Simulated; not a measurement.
**Monolayer of WS2, 48 atoms**

Aim: the perfect cell at several levels of theory (PBEsol, HSE06 and r²SCAN), as the reference that defects and stacks are counted from.

All numbers are computed with an electronic-structure code (PAW, plane waves).

**1. The system as built**

48 atoms (16 W, 32 S); a = 12.581 Å, b = 12.581 Å, c = 18.000 Å, α = 90.00°, β = 90.00°, γ = 120.00°.

The runs, in order: (2) PBEsol single point at the Γ point alone, on 7 threads of Arm Neoverse-V2; (3) HSE06 single point at the Γ point alone, on 7 threads of Arm Neoverse-V2; (4) r²SCAN single point at the Γ point alone, on 7 threads of Arm Neoverse-V2.

**2. Single point with PBEsol**

in.yaml reads:

```yaml
crystal:
  lattice:
    - [12.581346, 0.000000, 0.000000]
    - [-6.290673, 10.895765, 0.000000]
    - [0.000000, 0.000000, 18.000000]
  atoms:
    - { symbol: W, position: [0.083333, 0.166667, 0.500000] }
    - { symbol: W, position: [0.083333, 0.416667, 0.500000] }
    - { symbol: W, position: [0.083333, 0.666667, 0.500000] }
    - { symbol: W, position: [0.083333, 0.916667, 0.500000] }
    - { symbol: W, position: [0.333333, 0.166667, 0.500000] }
    - { symbol: W, position: [0.333333, 0.416667, 0.500000] }
    - { symbol: W, position: [0.333333, 0.666667, 0.500000] }
    - { symbol: W, position: [0.333333, 0.916667, 0.500000] }
    - { symbol: W, position: [0.583333, 0.166667, 0.500000] }
    - { symbol: W, position: [0.583333, 0.416667, 0.500000] }
    - { symbol: W, position: [0.583333, 0.666667, 0.500000] }
    - { symbol: W, position: [0.583333, 0.916667, 0.500000] }
    - { symbol: W, position: [0.833333, 0.166667, 0.500000] }
    - { symbol: W, position: [0.833333, 0.416667, 0.500000] }
    - { symbol: W, position: [0.833333, 0.666667, 0.500000] }
    - { symbol: W, position: [0.833333, 0.916667, 0.500000] }
    - { symbol: S, position: [0.166667, 0.083333, 0.587062] }
    - { symbol: S, position: [0.166667, 0.333333, 0.587062] }
    - { symbol: S, position: [0.166667, 0.583333, 0.587062] }
    - { symbol: S, position: [0.166667, 0.833333, 0.587062] }
    - { symbol: S, position: [0.416667, 0.083333, 0.587062] }
    - { symbol: S, position: [0.416667, 0.333333, 0.587062] }
    - { symbol: S, position: [0.416667, 0.583333, 0.587062] }
    - { symbol: S, position: [0.416667, 0.833333, 0.587062] }
    - { symbol: S, position: [0.666667, 0.083333, 0.587062] }
    - { symbol: S, position: [0.666667, 0.333333, 0.587062] }
    - { symbol: S, position: [0.666667, 0.583333, 0.587062] }
    - { symbol: S, position: [0.666667, 0.833333, 0.587062] }
    - { symbol: S, position: [0.916667, 0.083333, 0.587062] }
    - { symbol: S, position: [0.916667, 0.333333, 0.587062] }
    - { symbol: S, position: [0.916667, 0.583333, 0.587062] }
    - { symbol: S, position: [0.916667, 0.833333, 0.587062] }
    - { symbol: S, position: [0.166667, 0.083333, 0.412938] }
    - { symbol: S, position: [0.166667, 0.333333, 0.412938] }
    - { symbol: S, position: [0.166667, 0.583333, 0.412938] }
    - { symbol: S, position: [0.166667, 0.833333, 0.412938] }
    - { symbol: S, position: [0.416667, 0.083333, 0.412938] }
    - { symbol: S, position: [0.416667, 0.333333, 0.412938] }
    - { symbol: S, position: [0.416667, 0.583333, 0.412938] }
    - { symbol: S, position: [0.416667, 0.833333, 0.412938] }
    - { symbol: S, position: [0.666667, 0.083333, 0.412938] }
    - { symbol: S, position: [0.666667, 0.333333, 0.412938] }
    - { symbol: S, position: [0.666667, 0.583333, 0.412938] }
    - { symbol: S, position: [0.666667, 0.833333, 0.412938] }
    - { symbol: S, position: [0.916667, 0.083333, 0.412938] }
    - { symbol: S, position: [0.916667, 0.333333, 0.412938] }
    - { symbol: S, position: [0.916667, 0.583333, 0.412938] }
    - { symbol: S, position: [0.916667, 0.833333, 0.412938] }
kpoints:
  mp_grid: { grid: [1, 1, 1] }
hamiltonian:
  xc: pbesol
scf:
  occupations: { method: fermi_dirac, width: 0.01 }
output:
  forces: true
  eigenvalues: true
  stress: true
  populations: true
  eigenstates: { kpoints: [[0, 0, 0]], e_range: [-6.0, 6.0], localisation: true }
```

Only the run's report was kept, not its log:

| item | value |
| --- | --- |
| plane waves | 48253 |
| k points | 1 |
| bands | 256 |
| electrons | 416 |
| SCF iterations | 8 |
| free energy (eV) | -192465.7997 |
| E at zero smearing (eV) | -192465.7997 |
| Fermi energy (eV) | 1.140 |
| largest force (eV/Å) | 0.076 on atom 17 |
| pressure (GPa) | -0.13 |

Wall time 20 s (7 threads of Arm Neoverse-V2, shared host); peak memory 3.6 GiB.

Top filled level -0.075 eV, lowest empty level 2.373 eV: 2.45 eV apart at the Γ point alone.

The states next to the gap (eigenstates.tsv), from the top filled level:

| level (eV) | spin | filling | atoms sharing it | main element | its share | largest atom |
| --- | --- | --- | --- | --- | --- | --- |
| 0.00 | both | 2.00 | 38.9 | W | 0.56 | – |
| 2.45 | both | 0.00 | 33.7 | S | 0.52 | – |
| 2.45 | both | 0.00 | 34.5 | S | 0.52 | – |
| 2.45 | both | 0.00 | 34.6 | S | 0.52 | – |
| 2.45 | both | 0.00 | 34.7 | S | 0.52 | – |
| 2.45 | both | 0.00 | 35.0 | S | 0.52 | – |
| 2.45 | both | 0.00 | 37.1 | S | 0.52 | – |
| 2.62 | both | 0.00 | 24.7 | W | 0.62 | W15 (0.11) |

Planar mean of the electrostatic potential energy along c, from the vacuum level:

| z (Å) | v (eV) |
| --- | --- |
| 0.00 | 0.00 |
| 0.29 | 0.00 |
| 0.58 | 0.00 |
| 0.86 | 0.00 |
| 1.15 | 0.00 |
| 1.58 | 0.00 |
| 1.87 | 0.00 |
| 2.16 | 0.00 |
| 2.45 | 0.00 |
| 2.74 | 0.00 |
| 3.02 | 0.00 |
| 3.31 | 0.00 |
| 3.60 | 0.00 |
| 3.89 | 0.00 |
| 4.18 | 0.00 |
| 4.61 | -0.01 |
| 4.90 | -0.02 |
| 5.18 | -0.04 |
| 5.47 | -0.11 |
| 5.76 | -0.26 |
| 6.05 | -0.64 |
| 6.34 | -1.62 |
| 6.62 | -4.14 |
| 6.91 | -9.21 |
| 7.20 | -12.83 |
| 7.63 | -14.00 |
| 7.92 | -13.07 |
| 8.21 | -12.99 |
| 8.50 | -17.63 |
| 8.78 | -22.36 |
| 9.07 | -23.46 |
| 9.36 | -20.30 |
| 9.65 | -14.91 |
| 9.94 | -12.49 |
| 10.22 | -13.74 |
| 10.66 | -13.58 |
| 10.94 | -11.44 |
| 11.23 | -6.51 |
| 11.52 | -2.57 |
| 11.81 | -1.02 |
| 12.10 | -0.41 |
| 12.38 | -0.16 |
| 12.67 | -0.07 |
| 12.96 | -0.03 |
| 13.25 | -0.01 |
| 13.68 | 0.00 |
| 13.97 | 0.00 |
| 14.26 | 0.00 |
| 14.54 | 0.00 |
| 14.83 | 0.00 |
| 15.12 | 0.00 |
| 15.41 | 0.00 |
| 15.70 | 0.00 |
| 15.98 | 0.00 |
| 16.27 | 0.00 |
| 16.70 | 0.00 |
| 16.99 | 0.00 |
| 17.28 | 0.00 |
| 17.57 | 0.00 |
| 17.86 | 0.00 |

The top filled level lies 5.84 eV and the lowest empty level 3.39 eV below the vacuum level.

**3. Single point with HSE06**

in.yaml: that of step 2 with these lines changed.

```diff
@@ -57,3 +57,3 @@
 hamiltonian:
-  xc: pbesol
+  xc: hse06
 scf:
@@ -63,3 +63,2 @@
   eigenvalues: true
-  stress: true
   populations: true
```

The log of this run was not kept. Its report gave:

| item | value |
| --- | --- |
| plane waves | 48253 |
| k points | 1 |
| bands | 256 |
| electrons | 416 |
| SCF iterations | 20 |
| outer exchange loops | 2 |
| free energy (eV) | -195096.4190 |
| E at zero smearing (eV) | -195096.4190 |
| Fermi energy (eV) | 1.121 |
| largest force (eV/Å) | 0.190 on atom 17 |

Run time: 8 min. Hardware: 7 threads of Arm Neoverse-V2, shared host; peak memory 11 GiB.

Top filled level -0.415 eV, lowest empty level 2.675 eV: 3.09 eV apart at the Γ point alone.

The states next to the gap (eigenstates.tsv), from the top filled level:

| level (eV) | spin | filling | atoms sharing it | main element | its share | largest atom |
| --- | --- | --- | --- | --- | --- | --- |
| 0.00 | both | 2.00 | 38.5 | W | 0.57 | – |
| 3.09 | both | 0.00 | 36.0 | S | 0.52 | – |
| 3.09 | both | 0.00 | 36.5 | S | 0.52 | – |
| 3.09 | both | 0.00 | 37.5 | S | 0.52 | – |
| 3.09 | both | 0.00 | 38.0 | S | 0.52 | – |
| 3.09 | both | 0.00 | 38.2 | S | 0.52 | – |
| 3.09 | both | 0.00 | 39.2 | S | 0.52 | – |
| 3.22 | both | 0.00 | 27.6 | W | 0.63 | – |

The top filled level lies 6.21 eV and the lowest empty level 3.12 eV below the vacuum level.

**4. r²SCAN single point**

in.yaml: that of step 3 with these lines changed.

```diff
@@ -57,3 +57,3 @@
 hamiltonian:
-  xc: hse06
+  xc: r2scan
 scf:
```

The log of this run was not kept. Its report gave:

| item | value |
| --- | --- |
| plane waves | 62525 |
| k points | 1 |
| bands | 256 |
| electrons | 416 |
| SCF iterations | 8 |
| free energy (eV) | -195386.4740 |
| E at zero smearing (eV) | -195386.4740 |
| Fermi energy (eV) | 1.116 |
| largest force (eV/Å) | 0.021 on atom 17 |

Wall time 33 s (7 threads of Arm Neoverse-V2, shared host); peak memory 7.3 GiB.

Top filled level -0.179 eV, lowest empty level 2.429 eV: 2.61 eV apart at the Γ point alone.

Frontier states and how far they spread:

| level (eV) | spin | filling | atoms sharing it | main element | its share | largest atom |
| --- | --- | --- | --- | --- | --- | --- |
| 0.00 | both | 2.00 | 38.3 | W | 0.57 | – |
| 2.61 | both | 0.00 | 33.2 | S | 0.51 | – |
| 2.61 | both | 0.00 | 33.8 | S | 0.51 | – |
| 2.61 | both | 0.00 | 34.1 | S | 0.51 | – |
| 2.61 | both | 0.00 | 34.2 | S | 0.51 | – |
| 2.61 | both | 0.00 | 34.4 | S | 0.51 | – |
| 2.61 | both | 0.00 | 35.2 | S | 0.51 | – |
| 2.75 | both | 0.00 | 23.7 | W | 0.64 | – |

The top filled level lies 5.97 eV and the lowest empty level 3.36 eV below the vacuum level.

**5. Outcome**

| level | time | top filled to lowest empty (eV) | top filled below vacuum (eV) | energy (eV/atom) | pressure (GPa) |
| --- | --- | --- | --- | --- | --- |
| PBEsol | 20 s (7 CPU threads) | 2.45 | 5.84 | -4009.7042 | -0.13 |
| HSE06 | 8 min (7 CPU threads) | 3.09 | 6.21 | -4064.5087 | - |
| r²SCAN | 33 s (7 CPU threads) | 2.61 | 5.97 | -4070.5515 | - |

**In words.** At the same k points, PBEsol gives a spacing 0.64 eV smaller and r²SCAN gives a spacing 0.48 eV smaller than the 3.09 eV of HSE06. The HSE06 single point took about 23 times as long as the PBEsol one on the same kind of device. Spin–orbit coupling is left out, which matters for the band edges of the heavier elements here. With one k point the spacing samples only the states that fold onto it, so it can exceed the gap over the zone.
